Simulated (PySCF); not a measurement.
# One shape, several levels: TlI (thallium iodide)

Aim: a comparison of 6 runs (HF/def2-SVP, HF/def2-SVPD, r2SCAN/def2-SVP, M06-2X/def2-SVPD, PBE0/def2-TZVP, MP2/def2-TZVP) of TlI (thallium iodide). The job is set up through a Python script.

Program for the calculation: PySCF 2.14.0.

1 further run of the same task is left out (set aside as unsound or not needed).

### 1 The molecule

The species is TlI (2 atoms), meant as a singlet with charge 0. As SMILES, `[I][Tl]`. The coordinates come from a PBE0-D4/def2-TZVP relaxation.

Bond lengths: I1–Tl2 2.841 Å.

### 2 Energy and gradient at HF/def2-SVP (core potential) (run 1)

input.xyz

```xyz
2
ITl
I      0.000000     0.000000    -0.008400
Tl     0.000000     0.000000     2.832460
```

run.py

```python
import pyscf.grad
from pyscf import gto

mol = gto.M(
    atom='input.xyz',
    max_memory=1860,
    ecp='def2-svp',
    charge=0,
    verbose=4,
    basis='def2-svp',
)

calc0 = mol.RHF()
calc0.conv_tol = 1e-10
calc0.kernel()
if not calc0.converged:
    calc0 = calc0.newton().run(calc0.mo_coeff, calc0.mo_occ)

e_tot = calc0.e_tot
print('Final energy', e_tot)
grad = calc0.Gradients().kernel()
dip = calc0.dip_moment()
pop, q = calc0.mulliken_pop()
```

Run with:

```sh
$ OMP_NUM_THREADS=1 python run.py
```

Output:

```text
PySCF version 2.14.0

[... 60 lines left out ...]
converged SCF energy = -468.254364651352
Final energy -468.2543646513518
[... 8 lines left out ...]
Dipole moment(X, Y, Z, Debye): -0.00000, -0.00000,  4.97582
[... 55 lines left out ...]
charge of    1Tl =      0.48937
```

It took 3.9 s on 1 thread of AMD EPYC 7R43 (Zen 3), shared host; peak memory 0.13 GiB.

### 3 Energy and forces at HF/def2-SVPD (core potential) (run 2)

run.py

```python
# thallium iodide
import pyscf.grad
from pyscf import gto

molecule = gto.Mole()
molecule.atom = [
    ('I', (-0.000000, -0.000000, -0.008400)),
    ('Tl', (0.000000, 0.000000, 2.832460)),
]
molecule.spin = 0
molecule.max_memory = 1860
molecule.verbose = 4
molecule.ecp = {'I': 'def2-svp', 'Tl': 'def2-svp'}
molecule.basis = 'def2-svpd'
molecule.charge = 0
molecule.build()

mf = molecule.RHF()
mf.conv_tol = 1e-10
mf.kernel()
if not mf.converged:
    mf = mf.newton().run(mf.mo_coeff, mf.mo_occ)

etot = mf.e_tot
print(f'total energy: {etot:.8f} hartree')
grad = mf.Gradients().kernel()
dip = mf.dip_moment()
pop, q = mf.mulliken_pop()
```

Run with:

```sh
$ OMP_NUM_THREADS=1 python run.py
```

Output:

```text
PySCF version 2.14.0

[... 60 lines left out ...]
converged SCF energy = -468.25673875894
total energy: -468.25673876 hartree
[... 8 lines left out ...]
Dipole moment(X, Y, Z, Debye): -0.00000, -0.00000,  4.99249
[... 70 lines left out ...]
charge of    1Tl =      0.58378
```

Run time: 5.4 s. Hardware: 1 thread of AMD EPYC 7R43 (Zen 3), shared host; peak memory 0.14 GiB.

Runs 3 to 5 aren't shown in full; the table further down has their settings and results.

### 4 Energy and forces at MP2/def2-TZVP (core potential) (run 6)

input.py

```python
# thallium iodide
from pyscf import gto, scf, mp

system = gto.M(
    atom='''
I    0.000000   0.000000  -0.008400
Tl   0.000000   0.000000   2.832460
''',
    basis='def2-tzvp',
    verbose=3,
    max_memory=1860,
    ecp='def2-svp',
)

mf = scf.RHF(system)
mf.conv_tol = 1e-10
mf.kernel()
if not mf.converged:
    mf = mf.newton().run(mf.mo_coeff, mf.mo_occ)

pt = mp.MP2(mf, frozen=8).run()
energy = pt.e_tot
print(f'total energy: {energy:.8f} hartree')
grad = pt.nuc_grad_method().kernel()
mf.analyze()
```

Run with:

```sh
$ OMP_NUM_THREADS=1 python input.py
```

Output:

```text
converged SCF energy = -468.266023904523
[... 23 lines left out ...]
MO #15  energy= -0.879483917518248 occ= 2
[... 16 lines left out ...]
MO #32  energy= 0.239871003111401  occ= 0
[... 16 lines left out ...]
MO #49  energy= 0.853281948185964  occ= 0
[... 16 lines left out ...]
MO #66  energy= 1.33551851164022   occ= 0
[... 16 lines left out ...]
MO #83  energy= 3.53048336044661   occ= 0
[... 16 lines left out ...]
MO #100 energy= 129.502384642121   occ= 0
[... 1 line left out ...]
WARN: Weak orthogonality for localized orbitals 4.622604049329009e-09

 ** Mulliken atomic charges  **
charge of    0I =     -0.44677
charge of    1Tl =      0.44677
Dipole moment(X, Y, Z, Debye):  0.00000, -0.00000,  4.95629
```

Wall time 23 s (1 thread of AMD EPYC 7R43 (Zen 3), shared host); peak memory 1.6 GiB.

### 5 The series

```
run                              level  integration grid  frozen core orbitals  energy (Eh)  dipole moment (D) of the reference  HOMO energy (eV)  LUMO energy (eV)  wall time
  1       HF/def2-SVP (core potential)                 –                     –  -468.254365                                4.98             -8.76              0.41      3.9 s
  2      HF/def2-SVPD (core potential)                 –                     –  -468.256739                                4.99             -8.84              0.36      5.4 s
  3   r2SCAN/def2-SVP (core potential)                 5                     –  -470.493532                                4.35             -6.10             -2.30        9 s
  4  M06-2X/def2-SVPD (core potential)                 5                     –  -470.106940                                5.08             -7.80             -1.27       13 s
  5    PBE0/def2-TZVP (core potential)                 5                     –  -470.323797                                4.54             -6.89             -1.93       23 s
  6     MP2/def2-TZVP (core potential)                 –                     8  -469.121990                                4.96             -8.81              0.29       23 s
```

### 6 Outcome

| quantity | value |
| --- | --- |
| run 6: total energy | -469.12199 Eh |
| run 6: dipole moment (Hartree–Fock density) | 4.96 D |
| run 6: HOMO energy (Hartree–Fock orbitals) | -8.81 eV |
| run 6: LUMO energy (Hartree–Fock orbitals) | 0.29 eV |
| run 6: HOMO–LUMO gap (Hartree–Fock orbitals) | 9.10 eV |
| run 6: correlation energy (8 core orbitals frozen) | -856.0 mEh |
| run 6: largest force on an atom | 0.100 eV/Å |

What this shows: Over runs 1, 2, 3, 4, 5 the dipole moment (its size) runs from 4.35 D (r2SCAN/def2-SVP) to 5.08 D (M06-2X/def2-SVPD). The two ends differ in method and basis. Over runs 1, 2, 3, 4, 5 the HOMO–LUMO gap runs from 3.79 eV (r2SCAN/def2-SVP) to 9.20 eV (HF/def2-SVPD). Totals of different functionals can't be ranked against each other. All runs together took 77 s, the longest 23 s.
